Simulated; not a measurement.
# Ni3BPt: magnetic order and moments, part 2 of 4

Aim, for Ni3BPt: relax the cell, then find which magnetic order is lowest.

DFT PBE, scalar-relativistic, plane waves, PAW for the base; runs at other levels say so in their headings and inputs. The steps go on from the part before. Steps at another level of theory say so in their titles or inputs.

**4. Full relaxation**

input.yaml

```yaml
crystal:
  lattice:
    - [3.8381431211, 0.0, 0.0]
    - [0.0, 3.8381431211, 0.0]
    - [0.0, 0.0, 3.8381431211]
  atoms:
    - { symbol: Pt, position: [0.0, 0.0, 0.0], spin: 0.14 }
    - { symbol: B, position: [0.5, 0.5, 0.5] }
    - { symbol: Ni, position: [0.5, 0.5, 0.0], spin: 0.11 }
    - { symbol: Ni, position: [0.5, 0.0, 0.5], spin: 0.11 }
    - { symbol: Ni, position: [0.0, 0.5, 0.5], spin: 0.11 }
basis:
  ecutwfc: 420
kpoints:
  mp_grid: { grid: [10, 10, 10] }
hamiltonian:
  xc: pbe
scf:
  occupations: { method: gaussian, width: 0.1 }
output:
  forces: true
  stress: true
  eigenvalues: true
  populations: true
  write_density: true
  write_potential: true
  elf: true
  volumetric_format: npy
magnetization:
  spin_polarized: true
relax:
  adjacent_minimum: "off"
  f_tol: 0.01
  max_steps: 80
  cell: { stress_tol: 0.05 }
```

The run is started by

```console
dft run input.yaml --threads 1 --pin off --max-ram 2560MiB --backend cpu --events-out ev --progress --plain --runs-dir out
```

Log:

```text
Warning: RAYON_NUM_THREADS=1 ignored (pool sized by the plan → 1); use --threads N
Engine: dft, aarch64-unknown-linux-gnu
Pseudopotentials: kind: paw
Pseudopotential: Pt, paw, valence charge 18, recommended cutoff 420 eV (normal), Pt.paw
Pseudopotential: B, paw, valence charge 3, recommended cutoff 420 eV (normal), B.paw
Pseudopotential: Ni, paw, valence charge 18, recommended cutoff 420 eV (normal), Ni.paw
Functional definition: PBE
  parameter kappa = 0.804
  parameter beta = 0.06672455060314922
  exchange = pbe_x(kappa = kappa, mu = beta*pi^2/3)
  correlation = pbe_c(beta = beta)
Crystal: 5 atoms, lattice volume = 56.541 Å³
Basis set: ecut = 420 eV, 1141 PW (Γ), exchange–correlation on 54×54×54 points (8 copies of the dense FFT grid, shifted against one another)
Bands: 46, of which v1, the nominal top of the filled ones, is band 38 counted from 1 (37 counted from 0)
Symmetry: 48 space group operations
Space group: Pm-3m (ITA 221), of the structure as read, at distance tolerance 3.8e-5 Å
Magnetic group: BNS 221.92 (UNI 1594), of the structure as read, at distance tolerance 3.8e-5 Å
k-points: 56 of 1000
Non-local potential: Pt, projectors of the file, l = 0: 3, l = 1: 2, l = 2: 2, l = 3: 1
Non-local potential: B, projectors of the file, l = 0: 2, l = 1: 2, l = 2: 1
Non-local potential: Ni, projectors of the file, l = 0: 3, l = 1: 2, l = 2: 3, l = 3: 1
PAW form: soft (Blöchl's): semilocal exchange-correlation on the pseudo side does not see the compensation charge
PAW one-centre angular grid: Pt, 590 points (default); XC on 64 Gauss nodes
PAW one-centre angular grid: B, 110 points (default); XC on 64 Gauss nodes
PAW one-centre angular grid: Ni, 590 points (default); XC on 64 Gauss nodes
Initial density: superposition of atomic densities (chi_scale 0.1, normalization cell)
Starting moments: Σ|m| = 0.47 μB on 4 of 5 sites
Initial wavefunctions: pseudopotential atomic-orbital guess
Functional: x = pbe(κ = 0.804, μ = 0.2195149727645171), c = pbe(β = 0.06672455060314922)
SCF iter   1: F=—  HF=-30196.805008 eV  |F-HF|=—  |Δ(HF+E_count)|=         —  Δρ=6.16e-2 (↑6.02e-2 ↓6.16e-2)  dr2=1.19e1  dr2_m=8.97e-3  M=0.466 μB ∫|m|=0.471 μB  β_m=0.30  ethr=3.10e-3  ⟨swp⟩=5.8  Hψ=16275  notcnv=0  defer=74
Mixer restart at iter 1: flushing history
preconditioner: auto → Kerker (q_TF=auto, 2.860 Å⁻¹)  [metal: Δε(μ)=0.001 eV  Ē_g=7.583 eV  σ=0.100 eV  W_gap=0.00  n_scr=26 (ndim 8)  ℏωp=32.4 eV  f_vac=0.000  D(μ)=8.56/eV (n_scr^D=146)]
spin=Collinear: Kerker preconditioning applied to the charge; magnetization (m = ρ↑ − ρ↓) channel mixes plain (no charge-response kernel on spin).
SCF iter   2: F=—  HF=-30195.221866 eV  |F-HF|=—  |Δ(HF+E_count)|=    1.58e0  Δρ=3.92e-2 (↑3.92e-2 ↓3.70e-2)  dr2=6.08e0  dr2_m=2.85e-3  M=0.438 μB ∫|m|=0.448 μB  β_m=0.40  ethr=3.10e-3  ⟨swp⟩=2.2  Hψ=8262  notcnv=0  defer=215
SCF iter   3: F=—  HF=-30196.877691 eV  |F-HF|=—  |Δ(HF+E_count)|=    1.66e0  Δρ=2.04e-2 (↑2.04e-2 ↓2.01e-2)  dr2=2.12e0  dr2_m=5.98e-4  M=0.397 μB ∫|m|=0.417 μB  β_m=0.58  ethr=3.10e-3  ⟨swp⟩=2.8  Hψ=7913  notcnv=0  defer=215
SCF iter   4: F=—  HF=-30197.980527 eV  |F-HF|=—  |Δ(HF+E_count)|=    1.10e0  Δρ=2.11e-2 (↑1.75e-2 ↓2.11e-2)  dr2=7.85e-1  dr2_m=2.18e-3  M=0.327 μB ∫|m|=0.350 μB  β_m=0.71  ethr=2.83e-3  ⟨swp⟩=2.3  Hψ=7066  notcnv=0  defer=209
SCF iter   5: F=—  HF=-30198.012999 eV  |F-HF|=—  |Δ(HF+E_count)|=   3.25e-2  Δρ=6.70e-3 (↑6.70e-3 ↓4.29e-3)  dr2=3.32e-2  dr2_m=1.55e-3  M=0.259 μB ∫|m|=0.282 μB  β_m=0.85  ethr=1.05e-3  ⟨swp⟩=2.1  Hψ=7686  notcnv=0  defer=208
SCF iter   6: F=—  HF=-30198.025779 eV  |F-HF|=—  |Δ(HF+E_count)|=         —  Δρ=5.91e-3 (↑5.91e-3 ↓4.39e-3)  dr2=2.75e-3  dr2_m=1.32e-2  M=0.110 μB ∫|m|=0.130 μB  β_m=0.85  ethr=4.42e-5  ⟨swp⟩=2.0  Hψ=8479  notcnv=0  defer=208
Mixer restart at iter 6: flushing history
SCF iter   7: F=—  HF=-30198.026619 eV  |F-HF|=—  |Δ(HF+E_count)|=   8.39e-4  Δρ=4.32e-3 (↑1.25e-3 ↓4.32e-3)  dr2=4.07e-3  dr2_m=3.76e-3  M=0.059 μB ∫|m|=0.071 μB  β_m=0.93  ethr=3.67e-6  ⟨swp⟩=2.1  Hψ=9290  notcnv=0  defer=208
SCF iter   8: F=—  HF=-30198.029794 eV  |F-HF|=—  |Δ(HF+E_count)|=   3.18e-3  Δρ=4.81e-3 (↑4.81e-3 ↓2.41e-3)  dr2=1.60e-2  dr2_m=9.29e-4  M=0.031 μB ∫|m|=0.038 μB  β_m=0.79  ethr=3.67e-6  ⟨swp⟩=2.1  Hψ=10070  notcnv=0  defer=208
SCF iter   9: F=—  HF=-30198.025556 eV  |F-HF|=—  |Δ(HF+E_count)|=   4.24e-3  Δρ=1.82e-4 (↑1.82e-4 ↓1.15e-4)  dr2=1.85e-5  dr2_m=6.06e-6  M=0.004 μB ∫|m|=0.006 μB  β_m=0.83  ethr=3.67e-6  ⟨swp⟩=2.0  Hψ=10039  notcnv=0  defer=208
SCF iter  10: F=—  HF=-30198.025579 eV  |F-HF|=—  |Δ(HF+E_count)|=   2.32e-5  Δρ=8.66e-5 (↑8.66e-5 ↓6.07e-5)  dr2=8.51e-6  dr2_m=1.12e-6  M=0.002 μB ∫|m|=0.002 μB  β_m=0.91  ethr=2.47e-8  ⟨swp⟩=2.0  Hψ=8048  notcnv=0  defer=208
SCF iter  11: F=—  HF=-30198.025585 eV  |F-HF|=—  |Δ(HF+E_count)|=   5.41e-6  Δρ=1.72e-5 (↑1.72e-5 ↓1.31e-5)  dr2=2.31e-7  dr2_m=9.96e-9  M=0.000 μB ∫|m|=0.000 μB  β_m=0.96  ethr=1.13e-8  ⟨swp⟩=2.0  Hψ=8298  notcnv=0  defer=208
SCF iter  12: F=—  HF=-30198.025585 eV  |F-HF|=—  |Δ(HF+E_count)|=   1.22e-8  Δρ=8.19e-6 (↑8.19e-6 ↓2.32e-6)  dr2=3.96e-8  dr2_m=6.70e-9  M=0.000 μB ∫|m|=0.000 μB  β_m=0.98  ethr=3.08e-10  ⟨swp⟩=2.0  Hψ=8096  notcnv=0  defer=208
SCF iter  13: F=—  HF=-30198.025585 eV  |F-HF|=—  |Δ(HF+E_count)|=   2.06e-9  Δρ=1.47e-6 (↑1.46e-6 ↓1.47e-6)  dr2=6.38e-9  dr2_m=8.80e-12  M=0.000 μB ∫|m|=0.000 μB  β_m=0.99  ethr=5.28e-11  ⟨swp⟩=2.1  Hψ=7654  notcnv=0  defer=208
SCF iter  14: F=-30198.025585 eV  HF=-30198.025585 eV  |F-HF|=3.17e-10  |Δ(HF+E_count)|=  1.86e-10  Δρ=6.04e-7 (↑6.04e-7 ↓5.99e-7)  dr2=5.36e-10  dr2_m=2.17e-13  M=0.000 μB ∫|m|=0.000 μB  ethr=8.50e-12  ⟨swp⟩=11.3  Hψ=30800  notcnv=0
WARN: the starting moments were not kept: the SCF closed with an absolute magnetisation of 9.2e-7 μB, where they sum to 0.47 μB in size (4 sites). That is at most 0.1 of that sum. Measured as dr2_m measures the in/out step, that magnetisation stands 1.6e-13 eV from none, at or under the dr2_threshold of 1.0e-7 eV: it is no larger than a step whose dr2_m would equal this threshold. The system may hold no moment; this SCF shows only that its start led to no more than that. To try another start: raise the starting moments (crystal.atoms[].spin, magnetization.per_species, magnetization.initial_magnetization, or on a non-collinear deck that types none of these the spinor_matrix: blocks that start its atoms; where the total moment is fixed, keep their sum and leave initial_magnetization as it is; typed ones take the place of any that the run laid by itself, positive ones on a crystal's lanthanoids without a Hubbard term where scf.initial_density.shell_occupations: [] is typed) or, if the notice of its spin-set hold's release reads "site moments contracting" or "site moments show no strong build", lengthen the hold (scf.mixing.spin_hold: { on: { confirm: 4 } }). Each may lead to a state that holds a moment. A second SCF, from the converged charge density, with the starting moments and any scf.initial_density.shell_occupations laid on it anew, would have followed, and was not run: the deck does not ask for one (magnetization.retry_lost_moments is false, the default). To let it run, set magnetization.retry_lost_moments: true and run the deck again, where that key's refused combinations let it; where memory then withholds it, that run's warning says so.
SCF 1 converged in 14 iterations: F = -30198.025585 eV  dr2 = 5.36e-10
relax step   1: F+E_penalty+E_count = -30198.02558485 eV  Δ(F+E_penalty+E_count) = +0.000e0 eV  max|allowed force component| = 4.134e-29 eV/Å  Δτ_max = 0.0000 Å  P = +0.300 GPa  Ω = 56.541 Å³  (14 SCF iters, dr2 threshold 1.00e-7 eV, accepted)
[... 15 lines left out ...]
relax step   2: F+E_penalty+E_count = -30198.02561834 eV  Δ(F+E_penalty+E_count) = -3.349e-5 eV  max|allowed force component| = 2.035e-29 eV/Å  Δτ_max = 0.0000 Å  P = +0.111 GPa  Ω = 56.594 Å³  energy of the carried Pulay correction = -3.408e-5 eV  (7 SCF iters, dr2 threshold 2.25e-7 eV, accepted)
[... 12 lines left out ...]
relax step   3: F+E_penalty+E_count = -30198.02560921 eV  Δ(F+E_penalty+E_count) = +9.129e-6 eV  max|allowed force component| = 8.509e-29 eV/Å  Δτ_max = 0.0000 Å  P = +0.001 GPa  Ω = 56.625 Å³  energy of the carried Pulay correction = -5.426e-5 eV  (7 SCF iters, dr2 threshold 3.10e-8 eV, accepted)
[... 13 lines left out ...]
relax step   4: F+E_penalty+E_count = -30198.02566610 eV  Δ(F+E_penalty+E_count) = -5.689e-5 eV  max|allowed force component| = 6.679e-29 eV/Å  Δτ_max = 0.0000 Å  P = +0.001 GPa  Ω = 56.625 Å³  stress off target by 1.11e-3 GPa  SCF on the basis re-selected at this cell (its energy is not comparable with the rows above)  (8 SCF iters)
basis re-selected at this cell: Δ(F+E_penalty+E_count) = -5.689e-5 eV, ΔP = +0.000 GPa vs the last step (what re-selecting the basis moved, of the pressure what is left beyond the Pulay correction that the steps carried, after the strain that the cell walked since its last selection, with what the two solves' SCF thresholds leave and, on support functions, any second-order correction that the steps lacked; it is no measure of the basis error at this ecutwfc). This SCF's stress stands 1.11e-3 GPa from its target on what of the cell is left free (relax.cell.stress_tol is 5.00e-2 GPa) and its largest allowed force component is 6.68e-29 eV/Å (relax.f_tol is 1.00e-2 eV/Å): within both
SCF converged after 8 iterations
Magnetization: -0.0000 μB (37.5000 up, 37.5000 down)
Absolute magnetization: 0.0000 μB (∫|ρ↑−ρ↓|, with the PAW one-centre terms)
Spin contamination: 0.0000 ħ² per cell (⟨S²⟩ above its minimum at these occupations)
Per-site moments (μB) at R_I (Å): [(-1.643524769395821e-8, 1.1200685071197474), (2.5249677032913097e-10, 0.7920080367778661), (-1.8124697344486832e-8, 0.7920080367778661), (-1.8124696994333126e-8, 0.7920080367778661), (-1.812469757057574e-8, 0.7920080367778661)]
Free energy (F): -30198.025666 eV
Harris-Foulkes:  -30198.025666 eV  (|F-HF|=1.46e-11)
Internal energy: -30197.996879 eV  (E = F + TS)
E sigma→0 (E₀):  -30198.011272 eV
Entropy (-TS):   -0.028787 eV (-5.757 meV/atom)
Fermi energy:    17.516157 eV
--- Per-component energies (eV) ---
  E_band       = -1076.760299
  E_kinetic    = 1533.782070
  E_local      = -12752.681606  (includes V_loc(G=0)·N_el)
  E_nonlocal   = 2122.970036
  E_hartree    = 5280.320484
  E_xc         = -548.028254
  E_vxc        = -668.596743  (∫ρ·V_xc dr)
  E_paw        = -14424.992868  (= ΣΔE_a)
  E_vpaw       = -1872.877097  (= ΣTr[D̂ρ^β])
  E_aug_tail   = 0.001722  (compensation charges beyond the density's cutoff)
  E_ewald      = -11409.368465
  E_smearing   = -0.028787  (= −TS)
  E_closure    = 0.000000  (closes the sum)
  Σ components = -30198.025666   (vs F -30198.025666, Δ=0.00e0)
--- Forces (eV/Å), atoms counted from 1 ---
  atom   1  Pt    -0.00000000     0.00000000     0.00000000
  atom   2  B      0.00000000    -0.00000000     0.00000000
  atom   3  Ni     0.00000000     0.00000000     0.00000000
  atom   4  Ni     0.00000000     0.00000000     0.00000000
  atom   5  Ni     0.00000000     0.00000000     0.00000000
  max |Σ_I F_I| component: 8.68e-29 eV/Å
--- Stress (GPa, compression-positive) ---
        0.001107       0.000000      -0.000000
        0.000000       0.001107       0.000000
       -0.000000       0.000000       0.001107
  P = ⅓ Tr σ = 0.0011 GPa (0.011 kbar)
--- Band table (eV; the first three rows and the last of 112) ---
  k-point 0 ↑: bands = ["-85.6701", "-85.6596", "-85.6596", "-80.2918", "-46.4235", "-46.4235", "-46.4235", "-45.8920", "-45.8920", "-45.8920", "-45.8854", "-45.8854", "-45.8854", "-34.5110", "-34.5110", "-34.5110", "6.6549", "11.6705", "12.8452", "12.8452", "13.4475", "13.4475", "13.4475", "15.2890", "15.2890", "15.2890", "15.7153", "15.7153", "15.7153", "15.9539", "15.9539", "16.8643", "16.8643", "16.8643", "17.1198", "17.1787", "17.1787", "17.7761", "17.7761", "17.7761", "22.0588", "24.8649", "24.8649", "24.8649", "25.3648", "25.3648"]
[... 3 lines left out ...]
--- Relaxed structure (3 steps of the walk, 3 accepted, 1 SCFs on fresh bases) ---
  F+E_penalty+E_count = -30198.02566610 eV   max|allowed force component| = 6.679e-29 eV/Å   (the final SCF, on the basis selected at the relaxed cell)
  cell:  # Å, volume = 56.6248 Å³
    - [3.840038966195715, 3.611118645726067e-35, 0.0]
    - [2.407412430484045e-35, 3.840038966195715, -5.0154425635084264e-37]
    - [0.0, -5.0154425635084264e-37, 3.840038966195715]
  atoms:
    - { symbol: Pt, position: [-1.9895066603409966e-36, 1.0617235875417397e-37, 1.9601050840914058e-37] }
    - { symbol: B, position: [0.49999999999999994, 0.49999999999999994, 0.49999999999999994] }
    - { symbol: Ni, position: [0.49999999999999994, 0.49999999999999994, -9.800525419800995e-38] }
    - { symbol: Ni, position: [0.49999999999999994, 1.878434038936696e-37, 0.49999999999999994] }
    - { symbol: Ni, position: [1.0127209600630855e-37, 0.49999999999999994, 0.49999999999999994] }
--- Löwdin populations: 5 sites ---
  site symbol       q [e]    m [muB]
     0     Pt     18.0054    -0.0000
     1      B      3.9731    -0.0000
     2     Ni     17.4590    -0.0000
     3     Ni     17.4590    -0.0000
     4     Ni     17.4590    -0.0000
  spilling = 0.008592 (of n_electrons = 75.000000)
```

Wall time 3.1 min (1 thread of Arm Neoverse N1, shared host); peak memory 0.51 GiB.

Relaxation path:

| step | energy from step 1 (eV/cell) | largest force component (eV/Å) | pressure (GPa) | volume (Å³) |
| --- | --- | --- | --- | --- |
| 1 | 0.0000 | 0.0000 | 0.30 | 56.54 |
| 2 | 0.0000 | 0.0000 | 0.11 | 56.59 |
| 3 | 0.0000 | 0.0000 | 0.00 | 56.62 |
| 4 | -0.0001 | 0.0000 | 0.00 | 56.62 |

Step 1 is the start. Step 4 repeats the geometry before it on a plane-wave basis chosen anew for that cell, so its energy need not be comparable with the rows above.

|  | before | after | change |
| --- | --- | --- | --- |
| a (Å) | 3.838 | 3.840 | 0.0 % |
| b (Å) | 3.838 | 3.840 | 0.0 % |
| c (Å) | 3.838 | 3.840 | 0.0 % |
| volume (Å³/atom) | 11.31 | 11.32 | +0.1 % |
| shortest distance (Å) | 1.919 | 1.920 | 0.0 % |
| space group (0.01 Å) | Pm-3m | Pm-3m | same |

Forces and stress were held to the start's 48 operations: a distortion of lower symmetry was not tested.

Per atom:

```csv
atom,Löwdin electrons
Pt1,18.01
B2,3.97
Ni3,17.46
Ni4,17.46
Ni5,17.46
```

The Löwdin counts miss 0.64 of the 75 electrons, which the atomic orbitals do not span, so they are no charges.

Density in a lattice plane of the grid's cell (edges 3.84 and 3.84 Å, at 0.500 of the third edge), which holds B and Ni.

Ten even steps from '0' (0.11 e/Å³) to '9' (60.66 e/Å³):
```
000000000135753100000000
000000000012221000000000
000000000000000000000000
000000000000000000000000
000000000000000000000000
000000000000000000000000
000000000000000000000000
221000000000000000000012
753100000000000000000135
974100000000000000000147
753100000000000000000135
221000000000000000000012
000000000000000000000000
000000000000000000000000
000000000000000000000000
000000000000000000000000
000000000000000000000000
000000000012221000000000
000000000135753100000000
000000000147974100000000
```
Columns run along the first of these edges and rows up along the second, over one cell in 24 and 20 even steps from the bottom left corner. Atoms in the plane (fractional): B at (0.50, 0.50), Ni at (0.50, 1.00), Ni at (0.00, 0.50).

ELF in the same plane.

Ten even steps from '0' (0.01) to '9' (0.73):
```
222221223567876532212222
222222123445654432122222
222222222333433322222222
112223222223332222232221
222223344444444444332222
322222456777777765422222
443322468888788886422334
654333478753235787433345
876433478620002687433467
987533477510001577433578
876433478620002687433467
654333478753235787433345
443322468888788886422334
322222456777777765422222
222223344444444444332222
112223222223332222232221
222222222333433322222222
222222123445654432122222
222221223567876532212222
222221224578987542212222
```
Columns run along the first of these edges and rows up along the second, over one cell in 24 and 20 even steps from the bottom left corner. Atoms in the plane (fractional): B at (0.50, 0.50), Ni at (0.50, 1.00), Ni at (0.00, 0.50).

Both are smooth fields of the valence electrons: close to the nuclei they are not physical.

Outside the cores ELF peaks at 0.65 beside B, off the lines to its neighbours, 0.8 Å from B.

**5. Start: no spin polarisation**

input.yaml

```yaml
crystal:
  lattice:
    - [3.8400389662, 0.0, 0.0]
    - [0.0, 3.8400389662, 0.0]
    - [0.0, 0.0, 3.8400389662]
  atoms:
    - { symbol: Pt, position: [0.0, 0.0, 0.0] }
    - { symbol: B, position: [0.5, 0.5, 0.5] }
    - { symbol: Ni, position: [0.5, 0.5, 0.0] }
    - { symbol: Ni, position: [0.5, 0.0, 0.5] }
    - { symbol: Ni, position: [0.0, 0.5, 0.5] }
basis:
  ecutwfc: 420
kpoints:
  mp_grid: { grid: [10, 10, 10] }
hamiltonian:
  xc: pbe
scf:
  occupations: { method: gaussian, width: 0.1 }
  lower_state_search: "off"
output:
  forces: true
  stress: true
  eigenvalues: true
```

The run is started by

```console
dft run input.yaml --threads 1 --pin off --max-ram 2560MiB --backend cpu --events-out ev --progress --plain --runs-dir out
```

Log, shortened:

```text
Warning: RAYON_NUM_THREADS=1 ignored (pool sized by the plan → 1); use --threads N
[...]
[... 5 set-up lines as earlier in the session ...]
[...]
Crystal: 5 atoms, lattice volume = 56.625 Å³
[...]
  atom   2  B     -0.00000000     0.00000000     0.00000000
  atom   3  Ni     0.00000000     0.00000000    -0.00000000
  atom   4  Ni     0.00000000    -0.00000000    -0.00000000
  atom   5  Ni     0.00000000     0.00000000    -0.00000000
[...]
--- Stress (GPa, compression-positive) ---
        0.001434       0.000000       0.000000
       -0.000000       0.001434       0.000000
        0.000000       0.000000       0.001434
  P = ⅓ Tr σ = 0.0014 GPa (0.014 kbar)
--- Band table (eV; the first three rows and the last of 56) ---
[...]
```

Wall time 13 s (1 thread of Arm Neoverse N1, shared host); peak memory 0.4 GiB.

Read-out: -6039.6023 eV/atom at zero smearing, pressure 0.00 GPa and no gap on the mesh.

[end of part 2 of 4]
